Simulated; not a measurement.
# NiS2 (Vaesite): the cost of one run

Method: DFT PBE+U (U_eff = 6.2 eV on Ni 3d), scalar-relativistic, plane waves, PAW.

**1. The system as given**

It takes space group Pa-3 (No. 205, cubic). Conventional cell: a = 5.841 Å, b = 5.841 Å, c = 5.841 Å, α = 90.00°, β = 90.00°, γ = 90.00°. Ni (site symmetry -3) has 6 S at 2.47 Å as nearest neighbours. S (site symmetry 3) is surrounded by 1 S at 2.09 Å and 3 Ni at 2.47 Å.

Structure file:

```
Ni S
1.0
     5.84093    0.00000    0.00000
     0.00000    5.84093    0.00000
     0.00000    0.00000    5.84093
Ni S
4 8
Direct
  0.00000 0.00000 0.00000
  0.50000 0.00000 0.50000
  0.50000 0.50000 0.00000
  0.00000 0.50000 0.50000
  0.39679 0.39679 0.39679
  0.10321 0.60321 0.89679
  0.89679 0.10321 0.60321
  0.60321 0.89679 0.10321
  0.60321 0.60321 0.60321
  0.89679 0.39679 0.10321
  0.10321 0.89679 0.39679
  0.39679 0.10321 0.89679
```

An earlier run at PBE+U (U_eff = 6.2 eV on Ni 3d) left this cell at 16.606 Å³/atom and 0.00 GPa (4×4×4 mesh).

**2. Coarse mesh, to find the state of the open shells**

The input, input.yaml:

```yaml
crystal:
  lattice:
    - [5.840933341, 0.0, 0.0]
    - [0.0, 5.840933341, 0.0]
    - [0.0, 0.0, 5.840933341]
  atoms:
    - { symbol: Ni, position: [0.0, 0.0, 0.0], spin: 4.0 }
    - { symbol: Ni, position: [0.5, 0.0, 0.5], spin: 4.0 }
    - { symbol: Ni, position: [0.5, 0.5, 0.0], spin: 4.0 }
    - { symbol: Ni, position: [0.0, 0.5, 0.5], spin: -4.0 }
    - { symbol: S, position: [0.3967936148, 0.3967936148, 0.3967936148] }
    - { symbol: S, position: [0.1032063852, 0.6032063852, 0.8967936148] }
    - { symbol: S, position: [0.8967936148, 0.1032063852, 0.6032063852] }
    - { symbol: S, position: [0.6032063852, 0.8967936148, 0.1032063852] }
    - { symbol: S, position: [0.6032063852, 0.6032063852, 0.6032063852] }
    - { symbol: S, position: [0.8967936148, 0.3967936148, 0.1032063852] }
    - { symbol: S, position: [0.1032063852, 0.8967936148, 0.3967936148] }
    - { symbol: S, position: [0.3967936148, 0.1032063852, 0.8967936148] }
basis:
  ecutwfc: 420
  ecutrho_ratio: 4
kpoints:
  mp_grid: { grid: [3, 3, 3] }
hamiltonian:
  xc: pbe
  hubbard: { sites: [{ species: Ni, l: d, u_eff: 6.2 }] }
scf:
  occupations: { method: gaussian, width: 0.05 }
output:
  forces: true
  stress: true
  eigenvalues: true
  populations: true
  hubbard: { sites: [{ species: Ni, l: d }] }
magnetization:
  spin_polarized: true
```

Run with:

```bash
dft run input.yaml --threads 8 --pin off --max-ram 22528MiB --backend cpu --events-out ev --progress --plain --runs-dir out
```

**Question.** How long does this run take on 8 threads of Arm Neoverse V1, shared host, and how much memory does it need?

About 22 s, with a peak of 1.9 GiB.
